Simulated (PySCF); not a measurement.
# CH₇GeNS: core binding energies at several levels of theory, part 3 of 3

PySCF 2.14.0. Atoms count from 0. Earlier steps stand in the parts before.

## Step 10: Core-electron binding energies: SCAN, non-relativistic

What the job is given:

```
{"job": {"kind": "xps", "x2c": false}, "charge": 0, "multiplicity": 1}
C     -1.468655    -0.449138     0.386968
N     -0.608225     0.388381    -0.419069
Ge     1.112199     0.702689     0.099904
S      2.334154    -1.149750     0.439416
H     -1.433246    -0.117491     1.437568
H     -2.516933    -0.354535     0.060205
H     -1.203346    -1.524609     0.378511
H     -0.711880     0.214571    -1.414554
H      1.754584     1.567135    -0.996719
H      1.085456     1.361099     1.486539
H      2.396271    -1.481042    -0.868771
```

Level: delta-SCF UKS SCAN, pcX-2 on the ionised atom, pcseg-1 elsewhere, non-relativistic.

Standard output:

```text
ground state, core basis on atom 0 (C), 139 functions
  cycle   1  E = -2571.90171586  |g| = 5.06e-01
  cycle   2  E = -2571.79479008  |g| = 8.12e-01
  cycle   3  E = -2571.96154916  |g| = 1.26e-01
  cycle   4  E = -2571.96514543  |g| = 5.14e-02
  cycle   5  E = -2571.96591176  |g| = 1.02e-02
  cycle   6  E = -2571.96594511  |g| = 2.73e-03
  cycle   7  E = -2571.96595037  |g| = 1.20e-03
  cycle   8  E = -2571.96595160  |g| = 2.67e-04
  E(ground) = -2572.11589691 Eh
hole in C 1s of atom 0
  cycle   1  E = -2560.69975384  |g| = 1.50e+00
  cycle   2  E = -2558.55135672  |g| = 2.35e+00
  cycle   3  E = -2560.85355700  |g| = 8.10e-01
  cycle   4  E = -2561.16222755  |g| = 4.54e-01
  cycle   5  E = -2561.24929426  |g| = 1.16e-01
  cycle   6  E = -2561.25440826  |g| = 3.86e-02
  cycle   7  E = -2561.25522730  |g| = 1.19e-02
  cycle   8  E = -2561.25531529  |g| = 5.85e-03
  cycle   9  E = -2561.25533910  |g| = 2.09e-03
  cycle  10  E = -2561.25534230  |g| = 1.07e-03
  cycle  11  E = -2561.25534216  |g| = 4.03e-04
  E(ion) = -2561.40417245 Eh   <S^2> = 0.7707   hole on atom = 1.000   binding energy = 291.481 eV
ground state, core basis on atom 1 (N), 139 functions
  cycle   1  E = -2571.98095739  |g| = 4.82e-02
  cycle   2  E = -2571.98094875  |g| = 2.09e-02
  cycle   3  E = -2571.98098740  |g| = 1.68e-02
  cycle   4  E = -2571.98104835  |g| = 3.45e-03
  cycle   5  E = -2571.98105017  |g| = 1.07e-03
  cycle   6  E = -2571.98104665  |g| = 1.45e-04
  E(ground) = -2572.12959246 Eh
hole in N 1s of atom 1
  cycle   1  E = -2556.40766030  |g| = 1.87e+00
  cycle   2  E = -2554.74464063  |g| = 2.47e+00
  cycle   3  E = -2556.91214939  |g| = 5.90e-01
  cycle   4  E = -2556.98277129  |g| = 4.47e-01
  cycle   5  E = -2557.12216586  |g| = 1.07e-01
  cycle   6  E = -2557.12809983  |g| = 2.56e-02
  cycle   7  E = -2557.12849777  |g| = 1.00e-02
  cycle   8  E = -2557.12856346  |g| = 1.95e-03
  cycle   9  E = -2557.12857029  |g| = 8.27e-04
  cycle  10  E = -2557.12856843  |g| = 2.81e-04
  E(ion) = -2557.27581726 Eh   <S^2> = 0.7657   hole on atom = 1.000   binding energy = 404.192 eV
ground state, core basis on atom 3 (S), 150 functions
  cycle   1  E = -2571.99320667  |g| = 4.87e-02
  cycle   2  E = -2571.99285854  |g| = 5.40e-02
  cycle   3  E = -2571.99354432  |g| = 1.05e-02
  cycle   4  E = -2571.99357078  |g| = 5.99e-03
  cycle   5  E = -2571.99357917  |g| = 1.24e-03
  cycle   6  E = -2571.99357908  |g| = 2.67e-04
  E(ground) = -2572.13079222 Eh
hole in S 1s of atom 3
  cycle   1  E = -2480.06066967  |g| = 5.03e+00
  cycle   2  E = -2478.72635063  |g| = 2.50e+00
  cycle   3  E = -2470.05668494  |g| = 3.18e+00
  cycle   4  E = -2481.21374556  |g| = 3.39e-01
  cycle   5  E = -2481.25634575  |g| = 1.64e-01
  cycle   6  E = -2481.26855558  |g| = 7.03e-02
  cycle   7  E = -2481.27055956  |g| = 2.51e-02
  cycle   8  E = -2481.27085022  |g| = 9.01e-03
  cycle   9  E = -2481.27089440  |g| = 2.00e-03
  cycle  10  E = -2481.27089546  |g| = 6.52e-04
  cycle  11  E = -2481.27089493  |g| = 2.01e-04
  E(ion) = -2481.40001400 Eh   <S^2> = 0.7515   hole on atom = 1.000   binding energy = 2468.910 eV
hole in S 2p of atom 3
  cycle   1  E = -2565.32583254  |g| = 1.52e+00
  cycle   2  E = -2563.71280166  |g| = 1.75e+00
  cycle   3  E = -2565.11195609  |g| = 1.07e+00
  cycle   4  E = -2565.73242803  |g| = 2.12e-01
  cycle   5  E = -2565.76581170  |g| = 8.94e-02
  cycle   6  E = -2565.76984846  |g| = 3.22e-02
  cycle   7  E = -2565.77034678  |g| = 1.10e-02
  cycle   8  E = -2565.77040760  |g| = 2.99e-03
  cycle   9  E = -2565.77041284  |g| = 1.01e-03
  cycle  10  E = -2565.77041206  |g| = 4.22e-04
  E(ion) = -2565.91469811 Eh   <S^2> = 0.7532   hole on atom = 1.001   binding energy = 169.149 eV
  2p3/2 = 168.900 eV   2p1/2 = 170.126 eV
```

It took 18 s on 1 thread of Arm Neoverse V2, shared host; peak memory 0.54 GiB.

Binding energies by hole, beside the orbital energy of the ground state; the difference holds orbital relaxation and, for a density functional, its self-interaction error:

```
     hole  stands for                  environment  ΔSCF (eV; 2p as the shell's mean)  −ε (eV)   ⟨S²⟩
C1s on C0          C0    methyl carbon bonded to N                             291.48    274.2  0.771
N1s on N1          N1  nitrogen bonded to C, Ge, H                             404.19    385.7  0.766
S1s on S3          S3       sulfur bonded to Ge, H                            2468.91   2407.3  0.752
S2p on S3          S3       sulfur bonded to Ge, H                             169.31    157.8  0.753
```

With the spin-orbit splitting: S3 2p3/2 168.90, 2p1/2 170.13 eV. The table gives each 2p level as the mean over the whole 2p shell (two parts 2p3/2, one part 2p1/2), which differs a little from the single hole in the log.

## Step 11: What came out

This closing draws on all 3 parts.

```
                                          quantity                 value
                                       point group                    C1
              rotational constants (main isotopes)  5.30, 2.30, 1.74 GHz
                  C1s binding energies, SCAN/pcX-2          C0 291.58 eV
                  N1s binding energies, SCAN/pcX-2          N1 404.40 eV
                  S1s binding energies, SCAN/pcX-2         S3 2476.62 eV
                  S2p binding energies, SCAN/pcX-2          S3 169.26 eV
                 C1s binding energies, B3LYP/pcX-2          C0 291.65 eV
                 N1s binding energies, B3LYP/pcX-2          N1 404.30 eV
                 S1s binding energies, B3LYP/pcX-2         S3 2474.53 eV
                 S2p binding energies, B3LYP/pcX-2          S3 168.97 eV
                  C1s binding energies, PBE0/pcX-2          C0 291.06 eV
                  N1s binding energies, PBE0/pcX-2          N1 403.88 eV
                  S1s binding energies, PBE0/pcX-2         S3 2473.90 eV
                  S2p binding energies, PBE0/pcX-2          S3 168.79 eV
                   C1s binding energies, PBE/pcX-2          C0 290.67 eV
                   N1s binding energies, PBE/pcX-2          N1 403.56 eV
                   S1s binding energies, PBE/pcX-2         S3 2472.50 eV
                   S2p binding energies, PBE/pcX-2          S3 168.35 eV
                    C1s binding energies, HF/pcX-2          C0 291.49 eV
                    N1s binding energies, HF/pcX-2          N1 403.92 eV
                    S1s binding energies, HF/pcX-2         S3 2477.67 eV
                    S2p binding energies, HF/pcX-2          S3 168.79 eV
                  C1s binding energies, SCAN/pcX-1          C0 291.59 eV
                  N1s binding energies, SCAN/pcX-1          N1 404.41 eV
                  S1s binding energies, SCAN/pcX-1         S3 2476.63 eV
                  S2p binding energies, SCAN/pcX-1          S3 169.38 eV
              C1s binding energies, SCAN/def2-TZVP          C0 291.96 eV
              N1s binding energies, SCAN/def2-TZVP          N1 404.98 eV
              S1s binding energies, SCAN/def2-TZVP         S3 2480.78 eV
              S2p binding energies, SCAN/def2-TZVP          S3 169.72 eV
C1s binding energies, SCAN/pcX-2, non-relativistic          C0 291.48 eV
N1s binding energies, SCAN/pcX-2, non-relativistic          N1 404.19 eV
S1s binding energies, SCAN/pcX-2, non-relativistic         S3 2468.91 eV
S2p binding energies, SCAN/pcX-2, non-relativistic          S3 169.31 eV
```

Single values in the summary come from the first run of each kind that ended normally (SCAN/pcX-2), which need not be the best level. The optimisation took 7 steps and gained 0.106 eV; among the close pairs (by a distance rule), Ge2–H8 changed most, from 1.498 to 1.537 Å. No frequency check was run at this level, so the end point may be a saddle.
